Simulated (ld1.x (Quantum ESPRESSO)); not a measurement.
# Potassium: generating and testing a TM potential

Aim: build the potential from the settings below, then test how well it stands in for the atom: other configurations, scattering, ghost states and the plane-wave cutoff that it needs.

The numbers are computed with ld1.x (Quantum ESPRESSO) 7.5 (LDA (PW92), scalar-relativistic, spin-unpolarised reference atom).

**1. The design**

Typed settings, in words:

```json
{
 "element": "potassium (K, Z = 19)",
 "type": "norm-conserving Troullier–Martins (Kleinman–Bylander form)",
 "frozen core": "[Ar]",
 "valence charge": "1",
 "reference configuration": "4s1 4p0",
 "partial waves": "4p (bound, empty): rc 2.95 bohr; 3d channel at 0.2 Ry: rc 3.10 bohr; 4s (bound): rc 2.90 bohr",
 "local potential": "the s channel",
 "core correction": "a·sin(br)/r model core inside 2.60 bohr"
}
```

The outer shells as boxes (Hund's rule for the drawing; the calculation is spin-unpolarised):

```
[Ar] core
4s [↑ ]
4p [  ][  ][  ]
```

An earlier all-electron run gives the scale for the radii.

All-electron outer shells of the reference configuration (LDA (PW92), scalar-relativistic, ld1.x):

```tsv
shell	level (eV)	outermost node (bohr)	outermost maximum (bohr)
3s	-35.18	0.48	1.07
3p	-18.84	0.45	1.15
4s	-2.43	1.59	4.03
4p	-0.84	1.88	5.71
```

**2. Generating the potential**

K.in

```
 &input
   title='K', zed=19., rel=1, dft='PW', iswitch=3,
   config='[Ar] 3d-2 4s1 4p0',
   nld=3, rlderiv=3.35, eminld=-2.0, emaxld=5.0, deld=0.02
 /
 &inputp
   pseudotype=2, tm=.true., lloc=0,
   nlcc=.true., rcore=2.60,
   file_pseudopw='K.UPF', file_wfcaegen='ae.wfc', file_wfcncgen='nc.wfc', file_beta='beta', file_chi='chi'
 /
3
4P  2  1   0.00   0.00  2.95  2.95  0.0
3D  3  2  -2.00   0.20  3.10  3.10  0.0
4S  1  0   1.00   0.00  2.90  2.90  0.0
 &test
   configts(1)='4s1 4p0'
 /
```

On the command line:

```sh
ld1.x < K.in > K.out
```

Output in K.out (without the banner and most projector matrices):

```text
     Program LD1 v.7.5
     --------------------------- All-electron run ----------------------------

     K
     scalar relativistic calculation

     atomic number is 19.00
     dft =PW   lsd =0 sic =0 latt =0  beta=0.20 tr2=1.0E-14
     Exchange-correlation= PW
                           (   1   4   0   0   0   0   0)
     mesh =1165 r(mesh) = 100.03909 a.u. xmin = -7.00 dx = 0.01250
     1 Ry =  13.60569312 eV, c = 137.03599908

     n l     nl                  e(Ry)          e(Ha)          e(eV)
     1 0     1S 1( 2.00)      -258.0927      -129.0463     -3511.5295
     2 0     2S 1( 2.00)       -25.8901       -12.9451      -352.2531
     2 1     2P 1( 6.00)       -20.5812       -10.2906      -280.0220
     3 0     3S 1( 2.00)        -2.5858        -1.2929       -35.1818
     3 1     3P 1( 6.00)        -1.3846        -0.6923       -18.8389
     4 0     4S 1( 1.00)        -0.1784        -0.0892        -2.4278
     4 1     4P 1( 0.00)        -0.0616        -0.0308        -0.8384

     final scf error:  2.6E-15 reached in  26 iterations

     Etot =   -1201.117112 Ry,    -600.558556 Ha,  -16342.030826 eV

     Ekin =    1207.502420 Ry,     603.751210 Ha,   16428.907366 eV
     Encl =   -2861.565383 Ry,   -1430.782691 Ha,  -38933.580447 eV
     Eh   =     516.511004 Ry,     258.255502 Ha,    7027.490213 eV
     Exc  =     -63.565153 Ry,     -31.782576 Ha,    -864.847958 eV

     normalization and overlap integrals

     s(1S/1S) =  1.000000  <r> =   0.0812  <r2> =    0.0089  r(max) =   0.0533
     s(2S/2S) =  1.000000  <r> =   0.3890  <r2> =    0.1795  r(max) =   0.3184
     s(2P/2P) =  1.000000  <r> =   0.3512  <r2> =    0.1530  r(max) =   0.2640
     s(3S/3S) =  1.000000  <r> =   1.2705  <r2> =    1.8732  r(max) =   1.0704
     s(3P/3P) =  1.000000  <r> =   1.4378  <r2> =    2.4654  r(max) =   1.1538
     s(4S/4S) =  1.000000  <r> =   4.9020  <r2> =   27.8046  r(max) =   4.0272
     s(4P/4P) =  1.000000  <r> =   6.9464  <r2> =   56.1499  r(max) =   5.7148

     ------------------------ End of All-electron run ------------------------

     --------------------- Generating NC pseudopotential ---------------------

      Generating local pot.: lloc=0, matching radius rcloc =   2.9000

      Computing core charge for nlcc:

       r > 2.60 : true rho core
       r < 2.60 : rho core = a sin(br)/r    a=   0.66  b=   1.05

      Integrated core pseudo-charge :   2.07

      Wfc   4P  rcut= 2.946  Using Troullier-Martins method

      Wfc   3D  rcut= 3.097  Using Troullier-Martins method

     ------------------- End of pseudopotential generation -------------------

     [... the all-electron block is printed once more ...]


     Computing logarithmic derivative in   3.35963
     Computing logarithmic derivative in   3.35963
     Computing the partial wave expansion
       no projector for channel:   0
     R is outside the sphere for l=    1 j= 0.00
     R is outside the sphere for l=    2 j= 0.00

     ---------------------- Testing the pseudopotential ----------------------

     K
     scalar relativistic calculation

     atomic number is 19.00   valence charge is  1.00
     dft =PW   lsd =0 sic =0 latt =0  beta=0.20 tr2=1.0E-14
     mesh =1165 r(mesh) = 100.03909 xmin = -7.00 dx = 0.01250

     n l     nl             e AE (Ry)        e PS (Ry)    De AE-PS (Ry)
     1 0     4S   1( 1.00)       -0.17844       -0.17844       -0.00000
     2 1     4P   1( 0.00)       -0.06162       -0.06162       -0.00000

     eps = 9.5E-15  iter =  8

     Etot =   -1201.117112 Ry,    -600.558556 Ha,  -16342.030826 eV
     Etotps =    -1.344450 Ry,      -0.672225 Ha,     -18.292174 eV

     Ekin =       0.101856 Ry,       0.050928 Ha,       1.385817 eV
     Encl =      -0.378517 Ry,      -0.189258 Ha,      -5.149982 eV
     Ehrt =       0.184106 Ry,       0.092053 Ha,       2.504893 eV
     Ecxc =      -1.251895 Ry,      -0.625948 Ha,     -17.032902 eV
     (Ecc =      -1.019267 Ry,      -0.509633 Ha,     -13.867830 eV)

     ---------------------- End of pseudopotential test ----------------------
```

Wall time 0.9 s (1 thread of Neoverse-V1, shared host). (Generation and the later configuration tests together.)

All-electron and pseudo partial waves u(r) = r·R(r), from the program's wave files:

| r (bohr) | 4s AE | 4s PS | 4p AE | 4p PS |
| --- | --- | --- | --- | --- |
| 0.155 | 0.0615 | 0.0152 | 0.0704 | 0.0063 |
| 0.310 | 0.1081 | 0.0304 | 0.0566 | 0.0238 |
| 0.465 | 0.0049 | 0.0453 | -0.0100 | 0.0479 |
| 0.620 | -0.1099 | 0.0598 | -0.0747 | 0.0726 |
| 0.775 | -0.1815 | 0.0740 | -0.1181 | 0.0924 |
| 0.930 | -0.2033 | 0.0878 | -0.1378 | 0.1038 |
| 1.085 | -0.1854 | 0.1017 | -0.1379 | 0.1064 |
| 1.240 | -0.1412 | 0.1159 | -0.1237 | 0.1026 |
| 1.395 | -0.0820 | 0.1311 | -0.0999 | 0.0957 |
| 1.550 | -0.0160 | 0.1483 | -0.0704 | 0.0889 |
| 1.705 | 0.0512 | 0.1682 | -0.0376 | 0.0844 |
| 1.860 | 0.1159 | 0.1919 | -0.0035 | 0.0836 |
| 2.015 | 0.1762 | 0.2198 | 0.0307 | 0.0874 |
| 2.170 | 0.2309 | 0.2520 | 0.0643 | 0.0967 |
| 2.325 | 0.2795 | 0.2874 | 0.0967 | 0.1118 |
| 2.480 | 0.3219 | 0.3239 | 0.1275 | 0.1327 |
| 2.635 | 0.3584 | 0.3586 | 0.1566 | 0.1576 |
| 2.790 | 0.3893 | 0.3893 | 0.1839 | 0.1840 |
| 2.945 | 0.4151 | 0.4151 | 0.2094 | 0.2094 |
| 3.100 | 0.4362 | 0.4362 | 0.2331 | 0.2331 |
| 3.255 | 0.4530 | 0.4530 | 0.2551 | 0.2551 |
| 3.410 | 0.4659 | 0.4659 | 0.2753 | 0.2753 |
| 3.565 | 0.4753 | 0.4753 | 0.2938 | 0.2938 |
| 3.720 | 0.4817 | 0.4817 | 0.3107 | 0.3107 |
| 3.875 | 0.4853 | 0.4853 | 0.3260 | 0.3260 |
| 4.030 | 0.4864 | 0.4864 | 0.3398 | 0.3398 |

**3. Testing the new file in other configurations**

K.test.in

```
 &input
   title='K', zed=19., rel=1, dft='PW', iswitch=2,
   config='[Ar] 3d-2 4s1 4p0'
 /
 &test
   file_pseudo='K.UPF', nconf=5,
   configts(1)='4s1 4p0',
   configts(2)='4s0.5 4p0',
   configts(3)='4s0 4p1',
   configts(4)='4s1 4p0', lsdts(4)=1,
   configts(5)='4s0.5 4p0', lsdts(5)=1
 /
```

On the command line:

```sh
ld1.x < K.test.in > K.test.out
```

K.test.out, the pseudopotential blocks:

```text
     ---------------------- Testing the pseudopotential ----------------------

     K
     scalar relativistic calculation

     atomic number is 19.00   valence charge is  1.00
     dft =PW   lsd =0 sic =0 latt =0  beta=0.20 tr2=1.0E-14
     mesh =1165 r(mesh) = 100.03909 xmin = -7.00 dx = 0.01250

     n l     nl             e AE (Ry)        e PS (Ry)    De AE-PS (Ry)
     1 0     4S   1( 1.00)       -0.17844       -0.17844       -0.00000
     2 1     4P   1( 0.00)       -0.06162       -0.06162       -0.00000

     eps = 9.4E-15  iter =  8

     Etot =   -1201.117112 Ry,    -600.558556 Ha,  -16342.030826 eV
     Etotps =    -1.344450 Ry,      -0.672225 Ha,     -18.292174 eV

     Ekin =       0.101856 Ry,       0.050928 Ha,       1.385817 eV
     Encl =      -0.378517 Ry,      -0.189258 Ha,      -5.149982 eV
     Ehrt =       0.184106 Ry,       0.092053 Ha,       2.504893 eV
     Ecxc =      -1.251895 Ry,      -0.625948 Ha,     -17.032902 eV
     (Ecc =      -1.019267 Ry,      -0.509633 Ha,     -13.867830 eV)

     ---------------------- End of pseudopotential test ----------------------

     ---------------------- Testing the pseudopotential ----------------------

     K
     scalar relativistic calculation

     atomic number is 19.00   valence charge is  1.00
     dft =PW   lsd =0 sic =0 latt =0  beta=0.20 tr2=1.0E-14
     mesh =1165 r(mesh) = 100.03909 xmin = -7.00 dx = 0.01250

     n l     nl             e AE (Ry)        e PS (Ry)    De AE-PS (Ry)
     1 0     4S   1( 0.50)       -0.32535       -0.32609        0.00074
     2 1     4P   1( 0.00)       -0.18111       -0.18134        0.00024

     eps = 8.8E-15  iter =  4

     Etot =   -1200.991547 Ry,    -600.495774 Ha,  -16340.322436 eV
     Etotps =    -1.218761 Ry,      -0.609380 Ha,     -16.582088 eV
     dEtot_ae =       0.125564 Ry
     dEtot_ps =       0.125689 Ry,   Delta E=      -0.000125 Ry

     Ekin =       0.061814 Ry,       0.030907 Ha,       0.841024 eV
     Encl =      -0.192547 Ry,      -0.096273 Ha,      -2.619733 eV
     Ehrt =       0.050375 Ry,       0.025188 Ha,       0.685387 eV
     Ecxc =      -1.138403 Ry,      -0.569202 Ha,     -15.488766 eV
     (Ecc =      -1.019267 Ry,      -0.509633 Ha,     -13.867830 eV)

     ---------------------- End of pseudopotential test ----------------------

     ---------------------- Testing the pseudopotential ----------------------

     K
     scalar relativistic calculation

     atomic number is 19.00   valence charge is  1.00
     dft =PW   lsd =0 sic =0 latt =0  beta=0.20 tr2=1.0E-14
     mesh =1165 r(mesh) = 100.03909 xmin = -7.00 dx = 0.01250

     n l     nl             e AE (Ry)        e PS (Ry)    De AE-PS (Ry)
     1 0     4S   1( 0.00)       -0.22710       -0.22810        0.00100
     2 1     4P   1( 1.00)       -0.10363       -0.10378        0.00015

     eps = 6.0E-15  iter =  7

     Etot =   -1200.997436 Ry,    -600.498718 Ha,  -16340.402557 eV
     Etotps =    -1.224423 Ry,      -0.612211 Ha,     -16.659122 eV
     dEtot_ae =       0.119676 Ry
     dEtot_ps =       0.120027 Ry,   Delta E=      -0.000351 Ry

     Ekin =       0.164092 Ry,       0.082046 Ha,       2.232587 eV
     Encl =      -0.319226 Ry,      -0.159613 Ha,      -4.343285 eV
     Ehrt =       0.135092 Ry,       0.067546 Ha,       1.838024 eV
     Ecxc =      -1.176139 Ry,      -0.588070 Ha,     -16.002188 eV
     (Ecc =      -1.019267 Ry,      -0.509633 Ha,     -13.867830 eV)
     Epseu=      -0.028243 Ry,      -0.014121 Ha,      -0.384261 eV

     ---------------------- End of pseudopotential test ----------------------

     ---------------------- Testing the pseudopotential ----------------------

     K
     scalar relativistic calculation

     atomic number is 19.00   valence charge is  1.00
     dft =PW   lsd =1 sic =0 latt =0  beta=0.20 tr2=1.0E-14
     mesh =1165 r(mesh) = 100.03909 xmin = -7.00 dx = 0.01250

     n l     nl             e AE (Ry)        e PS (Ry)    De AE-PS (Ry)
     1 0     4S   1( 1.00)       -0.19305       -0.19311        0.00005
     2 1     4P   1( 0.00)       -0.07092       -0.07095        0.00003
     1 0     4S   2( 0.00)       -0.14644       -0.14676        0.00032
     2 1     4P   2( 0.00)       -0.03811       -0.03826        0.00015

     eps = 6.9E-15  iter = 11

     Etot =   -1201.127771 Ry,    -600.563885 Ha,  -16342.175853 eV
     Etotps =    -1.355077 Ry,      -0.677538 Ha,     -18.436755 eV
     dEtot_ae =      -0.010659 Ry
     dEtot_ps =      -0.010627 Ry,   Delta E=      -0.000033 Ry

     Ekin =       0.106733 Ry,       0.053366 Ha,       1.452176 eV
     Encl =      -0.382537 Ry,      -0.191269 Ha,      -5.204687 eV
     Ehrt =       0.187030 Ry,       0.093515 Ha,       2.544672 eV
     Ecxc =      -1.266302 Ry,      -0.633151 Ha,     -17.228916 eV
     (Ecc =      -1.019267 Ry,      -0.509633 Ha,     -13.867830 eV)

     ---------------------- End of pseudopotential test ----------------------

     ---------------------- Testing the pseudopotential ----------------------

     K
     scalar relativistic calculation

     atomic number is 19.00   valence charge is  1.00
     dft =PW   lsd =1 sic =0 latt =0  beta=0.20 tr2=1.0E-14
     mesh =1165 r(mesh) = 100.03909 xmin = -7.00 dx = 0.01250

     n l     nl             e AE (Ry)        e PS (Ry)    De AE-PS (Ry)
     1 0     4S   1( 0.50)       -0.33730       -0.33802        0.00072
     2 1     4P   1( 0.00)       -0.19004       -0.19029        0.00025
     1 0     4S   2( 0.00)       -0.30504       -0.30633        0.00129
     2 1     4P   2( 0.00)       -0.16394       -0.16457        0.00064

     eps = 7.4E-15  iter =  4

     Etot =   -1200.995359 Ry,    -600.497680 Ha,  -16340.374298 eV
     Etotps =    -1.222526 Ry,      -0.611263 Ha,     -16.633316 eV
     dEtot_ae =       0.121753 Ry
     dEtot_ps =       0.121924 Ry,   Delta E=      -0.000171 Ry

     Ekin =       0.063337 Ry,       0.031669 Ha,       0.861746 eV
     Encl =      -0.193617 Ry,      -0.096809 Ha,      -2.634296 eV
     Ehrt =       0.050735 Ry,       0.025368 Ha,       0.690290 eV
     Ecxc =      -1.142982 Ry,      -0.571491 Ha,     -15.551057 eV
     (Ecc =      -1.019267 Ry,      -0.509633 Ha,     -13.867830 eV)

     ---------------------- End of pseudopotential test ----------------------
```

Energies count from the reference configuration 4s1 4p0; the error is all-electron less pseudo. Spin-polarised rows fill open shells by Hund's rule and count from the unpolarised reference.

| valence configuration | charge | ΔE all-electron (eV) | error AE − PS (meV) |
| --- | --- | --- | --- |
| 4s0.5 4p0 | +0.5 | 1.708 | -1.7 |
| 4s0 4p1 | 0 | 1.628 | -4.8 |
| 4s1 4p0 (spin-polarised) | 0 | -0.145 | -0.4 |
| 4s0.5 4p0 (spin-polarised) | +0.5 | 1.657 | -2.3 |

**4. Does it scatter like the atom?**

Taken from the files of the generation run. The phase is arctan(r·u′/u) with u = r·R, unwrapped, with energies in Ry. A pole is an energy at which the radial function vanishes at the test radius. The pseudo phase is shifted by a multiple of π to meet the all-electron one at the reference energy. Levels narrower than the energy grid can be missing from the poles. The last column is the largest difference on the grid between −1 and +1 Ry.

| channel | radius (bohr) | reference (Ry) | poles AE | poles PS | window around the reference with phases within 0.05 rad (Ry) | largest difference near zero (rad) |
| --- | --- | --- | --- | --- | --- | --- |
| s | 3.36 | -0.18 | 1.52 | 1.06, 3.29 | below 0.4 | 0.075 |
| p | 3.36 | -0.06 | -1.33, 2.17 | 2.02 | -1.1 to 0.4 | 0.094 |
| d | 3.36 | 0.20 | 0.49, 3.23 | 0.52 | below 0.7 | 0.081 |

Phases (rad) along the scan:

| E (Ry) | p AE | p PS | d AE | d PS |
| --- | --- | --- | --- | --- |
| -2.00 | 1.324 | -1.730 | 1.365 | 1.367 |
| -1.52 | 1.100 | -1.782 | 1.336 | 1.339 |
| -1.04 | -1.793 | -1.833 | 1.289 | 1.295 |
| -0.56 | -1.907 | -1.915 | 1.191 | 1.204 |
| -0.08 | -2.106 | -2.106 | 0.747 | 0.777 |
| 0.40 | -2.861 | -2.910 | -1.475 | -1.460 |
| 0.88 | -4.189 | -4.254 | -1.827 | -1.747 |
| 1.36 | -4.532 | -4.568 | -2.365 | -1.933 |
| 1.84 | -4.658 | -4.684 | -4.075 | -2.332 |
| 2.32 | -4.733 | -4.754 | -4.512 | -3.555 |
| 2.80 | -4.795 | -4.813 | -4.644 | -4.275 |
| 3.28 | -4.867 | -4.879 | -4.719 | -4.486 |
| 3.76 | -4.988 | -4.978 | -4.781 | -4.580 |
| 4.24 | -5.357 | -5.194 | -4.854 | -4.636 |
| 4.72 | -6.946 | -5.995 | -4.986 | -4.674 |

**5. Cutoff and ghost test in a Bessel basis**

This step uses the generator's waves and projectors in a separate script. Basis: spherical Bessel functions vanishing at 20 bohr, q² up to the cutoff; potential fixed at the reference.

All-electron valence levels (Ry): 4p -0.0616, 4s -0.1784. The lowest levels of each channel (Ry) by cutoff; the last column sums, over occupied levels, occupation times the distance from the level at 400 Ry. A positive value at high cutoff is not a bound level.

| cutoff (Ry) | p #1 | p #2 | d #1 | s #1 | f #1 | Σ f·Δε (mRy) |
| --- | --- | --- | --- | --- | --- | --- |
| 6 | -0.0997 | 0.0344 | 0.0231 | -0.1763 | 0.0872 | 2.1 |
| 8 | -0.2022 | 0.0061 | 0.0216 | -0.1779 | 0.0872 | 0.5 |
| 10 | -0.8834 | -0.0448 | 0.0196 | -0.1781 | 0.0872 | 0.4 |
| 12 | -1.5457 | -0.0563 | 0.0167 | -0.1781 | 0.0872 | 0.3 |
| 400 | -2.4107 | -0.0614 | 0.0112 | -0.1784 | 0.0872 | 0.0 |

The sum stays within 10 mRy from 6 Ry or less and within 1 mRy from 8 Ry. The sum leaves out empty levels, which can need more. Ghost test: ghost state, bound below the all-electron valence or empty levels of the same l: p at -32.8 eV.

**6. Results**

| quantity | value |
| --- | --- |
| cutoffs for 10 and 1 mRy, occupied levels | 6 Ry or less and 8 Ry |
| bound ghosts | p at -32.80 eV |
| largest test error (AE − PS), unpolarised tests | -4.8 meV, for 4s0 4p1 |
| largest phase difference near zero energy, channels read | 0.094 rad |

In words: It has a bound ghost (p), a state that the atom doesn't have, and that rules the file out. By total energies transferability is very good: the largest error is 4.8 meV on 1.6 eV, for 4s0 4p1. Atomic tests can pass in spite of a ghost, since they solve only for the levels asked. By its cutoff, 6 Ry or less for the looser tolerance, it is soft on the atom at that tolerance. That counts occupied waves only; other projectors can need more. Near zero energy the largest phase difference among the channels read is 0.09 rad, in the p channel. All of this concerns the isolated atom, not yet a solid.
